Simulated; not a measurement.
# Cl on a two-dimensional sheet of InP of the honeycomb type: a line through a two-coordinate scan

How does the energy of Cl on a two-dimensional sheet of InP of the honeycomb type (2 atoms of substrate and one adsorbate in a 1 × 1 cell) vary with height of Cl3 above the plane of In1, at position of Cl3 along the first surface vector, from above In1 = 1.05 Å?

Program: an electronic-structure code. Level of theory: DFT PBE+D3(BJ), scalar-relativistic, plane waves, PAW. These are calculated values, not measurements.

### 1 Starting point

It takes space group P1 (No. 1, triclinic). The conventional cell has a = 4.203 Å, b = 4.203 Å, c = 17.504 Å, α = 90.00°, β = 90.00°, γ = 120.00°. In (site symmetry 1) is surrounded by 1 Cl at 2.00 Å and 3 P at 2.48 Å. P (site symmetry 1) is surrounded by 3 In at 2.48 Å. Cl (site symmetry 1) is surrounded by 1 In at 2.00 Å.

Structure file:

```
In P Cl
1.0
     4.20278    0.00000    0.00000
    -2.10139    3.63972    0.00000
     0.00000    0.00000   17.50424
In P Cl
1 1 1
Direct
  0.33333 0.66667 0.25732
  0.66667 0.33333 0.22852
  0.58333 0.66667 0.35444
```

This is the geometry of the first run shown, built on a cell relaxed beforehand with the same method.

### 2 What is varied

Atoms count from 1 in the order of the input.

Cl is moved along a line over the surface and along the normal, above a rigid substrate.

- position of Cl3 along the first surface vector, from above In1: 8 values from 0.00 to 3.68 Å, periodic
- height of Cl3 above the plane of In1: 8 values from 0.81 to 4.19 Å

Nothing else is relaxed. Points are written as (first, second).

### 3 Grid point (1.05 Å, 1.70 Å)

The cell repeats along c, and a dipole correction in the vacuum removes the field between the copies.

Input file input.yaml:

```yaml
crystal:
  lattice:
    - [4.2027845881, 0.0, 0.0]
    - [-2.1013922941, 3.6397182199, 0.0]
    - [0.0, 0.0, 17.5042389174]
  atoms:
    - { symbol: In, position: [0.3333333333, 0.6666666667, 0.2573227513] }
    - { symbol: P, position: [0.6666666667, 0.3333333333, 0.2285160765] }
    - { symbol: Cl, position: [0.5833333333, 0.6666666667, 0.3544420838], spin: 1.0 }
basis:
  ecutwfc: 420
kpoints:
  mp_grid: { grid: [9, 9, 1] }
hamiltonian:
  xc: pbe
  pseudopotentials: { kind: paw, paw: { folder: soft_1 } }
  dispersion: d3bj
scf:
  occupations: { method: gaussian, width: 0.05 }
output:
  forces: true
  eigenvalues: true
  populations: true
  write_density: true
  write_potential: true
  elf: true
  volumetric_format: npy
magnetization:
  spin_polarized: true
efield:
  axis: 3
  dipole_correction: true
  ramp_width: 0.04
```

On the command line:

```
> dft run input.yaml --threads 1 --pin off --max-ram 3072MiB --backend cpu --events-out ev --progress --plain --runs-dir out
```

Standard output (excerpt; [...] marks lines left out):

```text
Warning: RAYON_NUM_THREADS=1 ignored (pool sized by the plan → 1); use --threads N
[...]
Pseudopotentials: kind: paw
Pseudopotential: In, paw, valence charge 13, recommended cutoff 420 eV (normal), <dir>
Pseudopotential: P, paw, valence charge 5, recommended cutoff 420 eV (normal), <dir>
Pseudopotential: Cl, paw, valence charge 7, recommended cutoff 420 eV (normal), <dir>
Functional definition: PBE
[...]
Crystal: 3 atoms, lattice volume = 267.761 Å³
Basis set: ecut = 420 eV, 5165 PW (Γ), exchange–correlation on 60×60×240 points (8 copies of the dense FFT grid, shifted against one another)
Bands: 17, of which v1, the nominal top of the filled ones, is band 13 counted from 1 (12 counted from 0)
Symmetry: 1 space group operations
k-points: 41 of 81 (time reversal used)
[...]
Starting moments: Σ|m| = 1 μB on 1 of 3 sites
[...]
SCF iter   1: F=—  HF=-7431.889618 eV  |F-HF|=—  |Δ(HF+E_count)|=         —  Δρ=1.54e-2 (↑1.20e-2 ↓1.54e-2)  dr2=1.59e0  dr2_m=2.17e-1  M=0.703 μB ∫|m|=0.726 μB  β_m=0.30  ethr=3.10e-3  p=-0.000 e·Å  D=-1.86e-8 V/Å  ΔV_dip=0.00 eV  dr2_dipole=1.08e-3  V_vac-E_F(+/−)=6.20/6.20 eV  [...]
spin=Collinear: LDOS preconditioning applied to the charge; magnetization (m = ρ↑ − ρ↓) channel mixes plain (no charge-response kernel on spin).
[...]
spin-set hold released at iteration 7 (site moments contracting): the magnetisation degrees of freedom join the quasi-Newton model from the next iteration; the mixer history was flushed
[...]
density mixer auto → msr1: a metal under ldos (density of states about μ 0.36 of a free-electron gas's, 28 screened modes)
[...]
WARN: The output density's exchange-correlation potential varies sharply where the density is thin. Do not read a vacuum level from v_tot or v_xc, or from such a field of the output density. On a cell that repeats whose density bears no net charge and no dipole along the vacuum's axis use [...]
SCF converged after 15 iterations
Magnetization: 1.0000 μB (13.0000 up, 12.0000 down)
Absolute magnetization: 1.0488 μB (∫|ρ↑−ρ↓|, with the PAW one-centre terms)
Spin contamination: 0.0040 ħ² per cell (⟨S²⟩ above its minimum at these occupations)
Per-site moments (μB) at R_I (Å): [(0.010704012344307172, 0.8243771365421912), (0.43257512606635284, 1.0223058593789873), (0.11439151008599352, 0.8243771365421912)]
Free energy (F): -7431.771841 eV
[...]
E sigma→0 (E₀):  -7431.771841 eV
Fermi energy:    -2.023096 eV
Dipole field:    D = -0.036128 V/Å  (p = -0.053460 e·Å, saw-weighted, corrected)
Work function:   Φ+ = 5.4434 eV   Φ− = 4.8110 eV
Levels:          The Fermi level and band energies are counted from a zero that moves with the ramp; work functions are not
[...]
--- Forces (eV/Å), atoms counted from 1 ---
  atom   1  In    -5.43395359     0.14530615    -8.18649767
  atom   2  P      0.53491843    -0.29191190    -1.78239452
  atom   3  Cl     4.89903541     0.14660649     9.96889773
[...]
--- Band table (eV; the first three rows and the last of 82) ---
  k-point 0 ↑: bands = ["-19.6913", "-16.9914", "-16.8591", "-16.7262", "-16.6378", "-16.1456", "-12.8237", "-7.0896", "-6.0128", "-5.4203", "-3.7119", "-3.0517", "-2.3429", "-0.9734", "1.7541", "2.1811", "2.2891"]
[...]
--- Löwdin populations: 3 sites ---
  site symbol       q [e]    m [muB]
     0     In     12.4742    -0.0120
     1      P      5.1864     0.8290
     2     Cl      7.1845     0.1763
  spilling = 0.006196 (of n_electrons = 25.000000)
```

Wall time 37 s (1 thread of Intel Xeon 6975P-C (Granite Rapids), shared host); peak memory 0.69 GiB.

Read from this run: gap on the mesh 0.64 eV (a mesh can miss band crossings, so it may be none); dipole along +c -0.053 e·Å per cell.

By site:

| atom | moment in the atom's sphere (μB) | Löwdin electrons |
| --- | --- | --- |
| In1 | 0.01 | 12.47 |
| P2 | 0.43 | 5.19 |
| Cl3 | 0.11 | 7.18 |

The Löwdin counts miss 0.15 of the 25 electrons, which the atomic orbitals do not span, so they are no charges.

Density in a lattice plane of the grid's cell (edges 4.20 and 17.50 Å, at 0.667 of the third edge), which holds In and Cl.

Ten even steps from ' ' (0.00 e/Å³) to '@' (9.73 e/Å³):
```
            
            
            
            
            
            
            
            
            
            
            
            
      ....  
    ....    
  ::@@::    
            
            
            
            
            
```
Columns run along the first of these edges and rows up along the second, over one cell in 6 and 20 even steps from the bottom left corner. Atoms in the plane (fractional): In at (0.33, 0.26), Cl at (0.58, 0.35).

ELF in the same plane.

Ten even steps from '0' (0.00) to '9' (0.89):
```
000000
000000
000000
000000
000000
000000
000000
000000
000000
000000
002431
007997
018669
122472
510235
532267
211134
000000
000000
000000
```
Columns run along the first of these edges and rows up along the second, over one cell in 6 and 20 even steps from the bottom left corner. Atoms in the plane (fractional): In at (0.33, 0.26), Cl at (0.58, 0.35).

Both are smooth fields of the valence electrons: close to the nuclei they are not physical.

Spin density (up less down) in a lattice plane of the grid's cell (edges 4.20 and 17.50 Å, at 0.667 of the third edge), which holds In and Cl.

Ten even steps from ' ' (0.00 e/Å³) to '@' (0.06 e/Å³):
```
            
            
            
            
            
            
            
            
            
            
            
    ::**::  
    ..--@@::
..    ::::  
    --  ..::
            
..        ..
            
            
            
```
Columns run along the first of these edges and rows up along the second, over one cell in 6 and 20 even steps from the bottom left corner. Atoms in the plane (fractional): In at (0.33, 0.26), Cl at (0.58, 0.35).

Maxima of ELF outside the ion cores: 0.92 on the P–In line, 0.9 Å from P; 0.90 beside Cl, off the lines to its neighbours, 0.8 Å from Cl.

### 4 Grid point (1.05 Å, 2.15 Å)

input.yaml, as its differences from that of step 3:

```diff
@@ -8,3 +8,3 @@
     - { symbol: P, position: [0.6666666667, 0.3333333333, 0.2285160765] }
-    - { symbol: Cl, position: [0.5833333333, 0.6666666667, 0.3544420838], spin: 1.0 }
+    - { symbol: Cl, position: [0.5833333333, 0.6666666667, 0.3801501424], spin: 1.0 }
 basis:
@@ -23,6 +23,2 @@
   populations: true
-  write_density: true
-  write_potential: true
-  elf: true
-  volumetric_format: npy
 magnetization:
```

On the command line:

```
> dft run input.yaml --threads 1 --pin off --max-ram 3072MiB --backend cpu --events-out ev --progress --plain --runs-dir out
```

Standard output (excerpt; [...] marks lines left out):

```text
Warning: RAYON_NUM_THREADS=1 ignored (pool sized by the plan → 1); use --threads N
[...]
[... 5 set-up lines as earlier in the session ...]
[...]
Crystal: 3 atoms, lattice volume = 267.761 Å³
Basis set: ecut = 420 eV, 5165 PW (Γ), exchange–correlation on 60×60×240 points (8 copies of the dense FFT grid, shifted against one another)
Bands: 17, of which v1, the nominal top of the filled ones, is band 13 counted from 1 (12 counted from 0)
[... 1 set-up line as earlier in the session ...]
k-points: 41 of 81 (time reversal used)
[...]
Starting moments: Σ|m| = 1 μB on 1 of 3 sites
[...]
Free energy (F): -7433.650512 eV
[...]
E sigma→0 (E₀):  -7433.650512 eV
Fermi energy:    -2.865069 eV
Dipole field:    D = -0.123564 V/Å  (p = -0.182844 e·Å, saw-weighted, corrected)
Work function:   Φ+ = 7.0428 eV   Φ− = 4.8799 eV
Levels:          The Fermi level and band energies are counted from a zero that moves with the ramp; work functions are not
[...]
--- Forces (eV/Å), atoms counted from 1 ---
  atom   1  In    -0.33761515     0.09985019     0.28591549
  atom   2  P      0.17246354    -0.02136189    -0.68076081
  atom   3  Cl     0.16514890    -0.07848289     0.39485347
[...]
--- Band table (eV; the first three rows and the last of 82) ---
  k-point 0 ↑: bands = ["-17.6557", "-17.0489", "-17.0332", "-16.9896", "-16.8507", "-16.4129", "-13.4748", "-6.6587", "-4.6926", "-4.2765", "-3.9876", "-3.5531", "-3.1709", "-1.7697", "1.3989", "1.6948", "1.8122"]
[...]
--- Löwdin populations: 3 sites ---
  site symbol       q [e]    m [muB]
     0     In     12.4908    -0.0236
     1      P      5.1619     0.7788
     2     Cl      7.2338     0.2428
  spilling = 0.004540 (of n_electrons = 25.000000)
```

Wall time 33 s (1 thread of Intel Xeon 6975P-C (Granite Rapids), shared host); peak memory 0.68 GiB.

This gives gap on the mesh 0.61 eV (a mesh can miss band crossings, so it may be none); dipole along +c -0.183 e·Å per cell.

### 5 The run at (1.05 Å, 2.59 Å)

input.yaml, as its differences from that of step 4:

```diff
@@ -8,3 +8,3 @@
     - { symbol: P, position: [0.6666666667, 0.3333333333, 0.2285160765] }
-    - { symbol: Cl, position: [0.5833333333, 0.6666666667, 0.3801501424], spin: 1.0 }
+    - { symbol: Cl, position: [0.5833333333, 0.6666666667, 0.4052869108], spin: 1.0 }
 basis:
```

On the command line:

```
> dft run input.yaml --threads 1 --pin off --max-ram 3072MiB --backend cpu --events-out ev --progress --plain --runs-dir out
```

Standard output (excerpt; [...] marks lines left out):

```text
Warning: RAYON_NUM_THREADS=1 ignored (pool sized by the plan → 1); use --threads N
[...]
[... 5 set-up lines as earlier in the session ...]
[...]
Crystal: 3 atoms, lattice volume = 267.761 Å³
Basis set: ecut = 420 eV, 5165 PW (Γ), exchange–correlation on 60×60×240 points (8 copies of the dense FFT grid, shifted against one another)
Bands: 17, of which v1, the nominal top of the filled ones, is band 13 counted from 1 (12 counted from 0)
[... 1 set-up line as earlier in the session ...]
k-points: 41 of 81 (time reversal used)
[...]
Starting moments: Σ|m| = 1 μB on 1 of 3 sites
[...]
E sigma→0 (E₀):  -7433.244001 eV
Entropy (-TS):   -0.000001 eV (-0.000 meV/atom)
Fermi energy:    -3.277021 eV
Dipole field:    D = -0.167926 V/Å  (p = -0.248488 e·Å, saw-weighted, corrected)
Work function:   Φ+ = 7.8539 eV   Φ− = 4.9145 eV
Levels:          The Fermi level and band energies are counted from a zero that moves with the ramp; work functions are not
[...]
--- Forces (eV/Å), atoms counted from 1 ---
  atom   1  In     0.31346616     0.05750604     1.79047767
  atom   2  P      0.03604198     0.04470487    -0.21720476
  atom   3  Cl    -0.34951933    -0.10220972    -1.57329402
[...]
--- Band table (eV; the first three rows and the last of 82) ---
  k-point 0 ↑: bands = ["-17.5015", "-17.4453", "-17.4326", "-17.2843", "-17.2588", "-16.3237", "-13.8898", "-6.3063", "-4.2272", "-4.0949", "-3.8879", "-3.7364", "-3.5809", "-2.3333", "1.1009", "1.4044", "1.4535"]
[...]
--- Löwdin populations: 3 sites ---
  site symbol       q [e]    m [muB]
     0     In     12.5053    -0.0388
     1      P      5.1877     0.6333
     2     Cl      7.2115     0.4047
  spilling = 0.003820 (of n_electrons = 25.000000)
```

It took 35 s on 1 thread of Intel Xeon 6975P-C (Granite Rapids), shared host; peak memory 0.68 GiB.

This gives gap on the mesh 0.27 eV (a mesh can miss band crossings, so it may be none); dipole along +c -0.248 e·Å per cell.

### 6 Point (1.05 Å, 3.49 Å)

input.yaml, as its differences from that of step 5:

```diff
@@ -8,3 +8,3 @@
     - { symbol: P, position: [0.6666666667, 0.3333333333, 0.2285160765] }
-    - { symbol: Cl, position: [0.5833333333, 0.6666666667, 0.4052869108], spin: 1.0 }
+    - { symbol: Cl, position: [0.5833333333, 0.6666666667, 0.4567030281], spin: 1.0 }
 basis:
```

On the command line:

```
> dft run input.yaml --threads 1 --pin off --max-ram 3072MiB --backend cpu --events-out ev --progress --plain --runs-dir out
```

Standard output (excerpt; [...] marks lines left out):

```text
Warning: RAYON_NUM_THREADS=1 ignored (pool sized by the plan → 1); use --threads N
[...]
[... 5 set-up lines as earlier in the session ...]
[...]
Crystal: 3 atoms, lattice volume = 267.761 Å³
Basis set: ecut = 420 eV, 5165 PW (Γ), exchange–correlation on 60×60×240 points (8 copies of the dense FFT grid, shifted against one another)
Bands: 17, of which v1, the nominal top of the filled ones, is band 13 counted from 1 (12 counted from 0)
[... 1 set-up line as earlier in the session ...]
k-points: 41 of 81 (time reversal used)
[...]
Starting moments: Σ|m| = 1 μB on 1 of 3 sites
[...]
E sigma→0 (E₀):  -7432.243708 eV
Entropy (-TS):   -0.005634 eV (-1.878 meV/atom)
Fermi energy:    -3.628364 eV
Dipole field:    D = -0.157603 V/Å  (p = -0.233212 e·Å, saw-weighted, corrected)
Work function:   Φ+ = 8.2448 eV   Φ− = 5.4861 eV
Levels:          The Fermi level and band energies are counted from a zero that moves with the ramp; work functions are not
[...]
--- Forces (eV/Å), atoms counted from 1 ---
  atom   1  In     0.08521516     0.01380616     0.67614417
  atom   2  P      0.02209082    -0.00762833    -0.12153693
  atom   3  Cl    -0.10730454    -0.00617660    -0.55460817
[...]
--- Band table (eV; the first three rows and the last of 82) ---
  k-point 0 ↑: bands = ["-17.7310", "-17.6350", "-17.6313", "-17.5141", "-17.5094", "-16.6487", "-13.8692", "-5.7540", "-4.4303", "-4.2635", "-4.2034", "-3.9446", "-3.9339", "-2.5532", "1.0544", "1.3427", "1.3492"]
[...]
--- Löwdin populations: 3 sites ---
  site symbol       q [e]    m [muB]
     0     In     12.5120    -0.0300
     1      P      5.2588     0.2841
     2     Cl      7.1487     0.7479
  spilling = 0.003221 (of n_electrons = 25.000000)
```

Wall time 36 s (1 thread of Intel Xeon 6975P-C (Granite Rapids), shared host); peak memory 0.69 GiB.

Read from this run: work function 8.24 eV (top face), 5.49 eV (bottom face); dipole along +c -0.233 e·Å per cell.

### 7 Grid point (1.05 Å, 4.19 Å)

input.yaml, as its differences from that of step 6:

```diff
@@ -8,3 +8,3 @@
     - { symbol: P, position: [0.6666666667, 0.3333333333, 0.2285160765] }
-    - { symbol: Cl, position: [0.5833333333, 0.6666666667, 0.4567030281], spin: 1.0 }
+    - { symbol: Cl, position: [0.5833333333, 0.6666666667, 0.4966933414], spin: 1.0 }
 basis:
```

On the command line:

```
> dft run input.yaml --threads 1 --pin off --max-ram 3072MiB --backend cpu --events-out ev --progress --plain --runs-dir out
```

Standard output (excerpt; [...] marks lines left out):

```text
Warning: RAYON_NUM_THREADS=1 ignored (pool sized by the plan → 1); use --threads N
[...]
[... 5 set-up lines as earlier in the session ...]
[...]
Crystal: 3 atoms, lattice volume = 267.761 Å³
Basis set: ecut = 420 eV, 5165 PW (Γ), exchange–correlation on 60×60×240 points (8 copies of the dense FFT grid, shifted against one another)
Bands: 17, of which v1, the nominal top of the filled ones, is band 13 counted from 1 (12 counted from 0)
[... 1 set-up line as earlier in the session ...]
k-points: 41 of 81 (time reversal used)
[...]
Starting moments: Σ|m| = 1 μB on 1 of 3 sites
[...]
E sigma→0 (E₀):  -7431.994392 eV
Entropy (-TS):   -0.005302 eV (-1.767 meV/atom)
Fermi energy:    -3.678001 eV
Dipole field:    D = -0.154671 V/Å  (p = -0.228873 e·Å, saw-weighted, corrected)
Work function:   Φ+ = 8.3238 eV   Φ− = 5.6164 eV
Levels:          The Fermi level and band energies are counted from a zero that moves with the ramp; work functions are not
[...]
--- Forces (eV/Å), atoms counted from 1 ---
  atom   1  In     0.01837949     0.00137126     0.30852554
  atom   2  P      0.00662864    -0.00184499    -0.08328015
  atom   3  Cl    -0.02500614     0.00047473    -0.22525456
[...]
--- Band table (eV; the first three rows and the last of 82) ---
  k-point 0 ↑: bands = ["-17.7365", "-17.6234", "-17.6225", "-17.5128", "-17.5116", "-16.7619", "-13.8068", "-5.5856", "-4.4627", "-4.4361", "-4.3838", "-3.8879", "-3.8864", "-2.5343", "0.8168", "1.3584", "1.3597"]
[...]
--- Löwdin populations: 3 sites ---
  site symbol       q [e]    m [muB]
     0     In     12.5175    -0.0186
     1      P      5.2816     0.1756
     2     Cl      7.1223     0.8445
  spilling = 0.003148 (of n_electrons = 25.000000)
```

It took 45 s on 1 thread of Intel Xeon 6975P-C (Granite Rapids), shared host; peak memory 0.65 GiB.

This gives work function 8.32 eV (top face), 5.62 eV (bottom face); dipole along +c -0.229 e·Å per cell.

### 8 What came out

| height of Cl3 above the plane of In1 (Å) | step | energy (eV) | slope (eV per Å) | band gap on the k-mesh (eV) | dipole moment (e·Å) |
| --- | --- | --- | --- | --- | --- |
| 1.70 | 3 | 1.88 | −10.0 | 0.64 | −0.053 |
| 2.15 | 4 | 0.00 | −0.4 | 0.61 | −0.183 |
| 2.59 | 5 | 0.41 | 1.6 | 0.27 | −0.248 |
| 2.99 | – | 0.99 | 1.2 | 0.00 | −0.245 |
| 3.49 | 6 | 1.40 | 0.6 | 0.00 | −0.233 |
| 4.19 | 7 | 1.65 | 0.2 | 0.00 | −0.229 |

Energies count from the lowest point of the line. Rows without a step come from runs not printed here or follow by symmetry. Slopes come from the forces (and the stress, where the cell changes), not from differences of energies.

**Reading.** Of the points computed the energy is lowest at 2.15 Å. The highest point computed, at 1.70 Å, lies 1.88 eV above the lowest. The gap on the mesh reads zero on part of the line; semilocal functionals close small gaps early. This is one cut through a surface in two coordinates; it holds the lowest point sampled, which need not be a minimum. The host is rigid and the atom is kept to this plane, so wells and barriers of the map are not those of diffusion. The gap on the mesh closes on part of the grid.

Spin-orbit coupling is left out, though the cell holds In; it can move the gap.
